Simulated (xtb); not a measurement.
**GFN2-xTB run of C2H4AlCl (SMILES C=[CH][AlH][Cl])**

Aim: the vertical singlet–triplet gap of C2H4AlCl at GFN2-xTB, from 2 runs. 

The results are computed with xtb 6.7.1.

13 further runs of the same task are left out: 13 set aside as unsound or not needed.

### 1 The system as given

C2H4AlCl has 8 atoms, charge 0, and is taken as a singlet. SMILES: `C=[CH][AlH][Cl]`. The shape is that of a PBE0-D4/def2-TZVP optimisation. This is one conformer, not always the lowest.

Bond lengths: C1–C2 1.335 Å, C2–Al3 1.929 Å, Al3–Cl4 2.104 Å, C1–H5 1.088 Å, C1–H6 1.088 Å, C2–H7 1.090 Å, Al3–H8 1.576 Å. Angles: C1–C2–Al3 121.5°, C2–Al3–Cl4 116.6°, C1–C2–H7 117.1°, Al3–C2–H7 121.4°, C2–C1–H5 121.8°, C2–C1–H6 122.6°, C2–Al3–H8 125.7°, Cl4–Al3–H8 117.6°, H5–C1–H6 115.6°.

### 2 Energy and gradient at GFN2-xTB

Contents of detailed.inp:

```
$chrg 0
$spin 0
$end
```

Contents of geom.xyz:

```xyz
8
C2H4AlCl
C     -0.360500     1.303800    -0.310600
C      0.455600     0.478900     0.350300
Al     0.279600    -1.437300     0.212700
Cl    -1.264200    -2.156100    -1.022900
H     -1.156200     0.930300    -0.951000
H     -0.276800     2.387000    -0.246600
H      1.226800     0.936000     0.970800
H      1.187800    -2.499800     0.941600
```

The run is started by

```bash
xtb geom.xyz --gfn 2 --grad --input detailed.inp > out.txt
```

Standard output:

```text
* xtb version 6.7.1
[...]
          :  # basis functions                  32          :
[...]
          :  # electrons                        22          :
[...]
          :  Hamiltonian                  GFN2-xTB          :
[...]
          :  net charge                          0          :
          :  unpaired electrons                  0          :
[...]
   *** convergence criteria satisfied after 15 iterations ***
[...]
         ::                     SUMMARY                     ::
         :::::::::::::::::::::::::::::::::::::::::::::::::::::
         :: total energy             -11.955509692618 Eh    ::
         :: gradient norm              0.044770411224 Eh/a0 ::
         :: HOMO-LUMO gap              3.878087430956 eV    ::
         ::.................................................::
         :: SCC energy               -12.080418731420 Eh    ::
         :: -> isotropic ES            0.030277335969 Eh    ::
         :: -> anisotropic ES          0.002635382128 Eh    ::
         :: -> anisotropic XC         -0.000724970834 Eh    ::
         :: -> dispersion             -0.004308223808 Eh    ::
         :: repulsion energy           0.124909038803 Eh    ::
         :: add. restraining           0.000000000000 Eh    ::
         :: total charge              -0.000000000000 e     ::
         :::::::::::::::::::::::::::::::::::::::::::::::::::::
[...]
        11        2.0000           -0.3934537             -10.7064 (HOMO)
        12                         -0.2509366              -6.8283 (LUMO)
[...]
     #   Z          covCN         q      C6AA      α(0)
     1   6 C        2.886    -0.054    29.334     8.879
     2   6 C        2.748    -0.128    31.240     9.152
     3  13 Al       2.540     0.349    95.341    20.015
     4  17 Cl       0.768    -0.210   105.598    15.719
     5   1 H        0.925     0.065     2.137     2.286
     6   1 H        0.925     0.044     2.399     2.422
     7   1 H        0.925     0.055     2.264     2.353
     8   1 H        0.874    -0.120     6.364     3.950
[...]
     #   Z sym  total        # sym  WBO       # sym  WBO       # sym  WBO
 ---------------------------------------------------------------------------
     1   6 C    3.989 --     2 C    1.893     6 H    0.969     5 H    0.953
                             3 Al   0.167
     2   6 C    3.935 --     1 C    1.893     3 Al   1.015     7 H    0.926
     3  13 Al   3.455 --     4 Cl   1.298     2 C    1.015     8 H    0.887
                             1 C    0.167
     4  17 Cl   1.384 --     3 Al   1.298
     5   1 H    0.996 --     1 C    0.953
     6   1 H    0.998 --     1 C    0.969
     7   1 H    0.997 --     2 C    0.926
     8   1 H    0.986 --     3 Al   0.887
 ---------------------------------------------------------------------------
[...]
molecular dipole:
                 x           y           z       tot (Debye)
 q only:        0.303       0.638       0.241
   full:        0.270       0.698       0.214       1.979
molecular quadrupole (traceless):
[...]
          | TOTAL ENERGY              -11.955509692618 Eh   |
          | GRADIENT NORM               0.044770411224 Eh/α |
          | HOMO-LUMO GAP               3.878087430956 eV   |
           -------------------------------------------------
[...]
```

Standard error:

```text
normal termination of xtb
```

It took 0.034 s on 1 thread of Intel Xeon Platinum 8488C (Sapphire Rapids), shared host.

### 3 The triplet

Contents of xtb.inp:

```
$chrg 0
$spin 2
$end
```

Contents of struc.xyz:

```xyz
8

C     -0.36050000     1.30380000    -0.31060000
C      0.45560000     0.47890000     0.35030000
Al     0.27960000    -1.43730000     0.21270000
Cl    -1.26420000    -2.15610000    -1.02290000
H     -1.15620000     0.93030000    -0.95100000
H     -0.27680000     2.38700000    -0.24660000
H      1.22680000     0.93600000     0.97080000
H      1.18780000    -2.49980000     0.94160000
```

The run is started by

```bash
xtb --grad -I xtb.inp -P 1 -- struc.xyz > struc.out 2> xtb.err
```

Standard output, shortened:

```text
* xtb version 6.7.1
[...]
          :  # basis functions                  32          :
[...]
          :  # electrons                        22          :
[...]
          :  Hamiltonian                  GFN2-xTB          :
[...]
          :  net charge                          0          :
          :  unpaired electrons                  2          :
[...]
   *** convergence criteria satisfied after 22 iterations ***
[...]
         ::                     SUMMARY                     ::
         :::::::::::::::::::::::::::::::::::::::::::::::::::::
         :: total energy             -11.804056514183 Eh    ::
         :: gradient norm              0.081789861555 Eh/a0 ::
         :: HOMO-LUMO gap              0.106138145754 eV    ::
         ::.................................................::
         :: SCC energy               -11.928965552985 Eh    ::
         :: -> isotropic ES            0.031379912247 Eh    ::
         :: -> anisotropic ES          0.001981217704 Eh    ::
         :: -> anisotropic XC          0.002855950306 Eh    ::
         :: -> dispersion             -0.004177986516 Eh    ::
         :: repulsion energy           0.124909038803 Eh    ::
         :: add. restraining           0.000000000000 Eh    ::
         :: total charge               0.000000000000 e     ::
         :::::::::::::::::::::::::::::::::::::::::::::::::::::
[...]
        12        0.8862           -0.2326212              -6.3299 (HOMO)
        13        0.1138           -0.2287207              -6.2238 (LUMO)
[...]
molecular dipole:
                 x           y           z       tot (Debye)
 q only:        0.473       0.577       0.378
   full:        0.398       0.453       0.318       1.734
molecular quadrupole (traceless):
[...]
          | TOTAL ENERGY              -11.804056514183 Eh   |
          | GRADIENT NORM               0.081789861555 Eh/α |
          | HOMO-LUMO GAP               0.106138145754 eV   |
           -------------------------------------------------
[...]
```

Standard error:

```text
normal termination of xtb
```

It took 0.038 s on 1 thread of Intel Xeon Platinum 8488C (Sapphire Rapids), shared host.

### 4 Results

Level: GFN2-xTB.

| quantity | value |
| --- | --- |
| singlet: total energy | -11.95551 Eh |
| singlet: dipole moment | 1.98 D |
| singlet: HOMO energy | -10.71 eV |
| singlet: LUMO energy | -6.83 eV |
| singlet: HOMO–LUMO gap | 3.88 eV |
| singlet: dispersion energy | -11.31 kJ/mol |
| singlet: largest force on an atom | 1.804 eV/Å |
| singlet: mean polarisability (D4 model) | 64.8 bohr³ |
| triplet: total energy | -11.80406 Eh |
| triplet: dipole moment | 1.73 D |
| triplet: HOMO energy (partly filled) | -6.33 eV |
| triplet: LUMO energy | -6.22 eV |
| triplet: dispersion energy | -10.97 kJ/mol |
| triplet: largest force on an atom | 2.977 eV/Å |
| triplet: mean polarisability (D4 model) | 64.2 bohr³ |
| vertical energy of the triplet above the singlet | 4.121 eV |

**Reading.** The method runs without spin polarisation, so open shells lack the exchange term that lowers high spin: such gaps come out too high and can have the wrong sign. The largest force (singlet) is 1.80 eV/Å: the shape isn't a stationary point for this species at this level. At this shape the triplet lies 4.12 eV (95 kcal/mol) above the singlet. Mulliken charges (triplet) run from -0.20 on Cl4 to +0.29 on Al3.
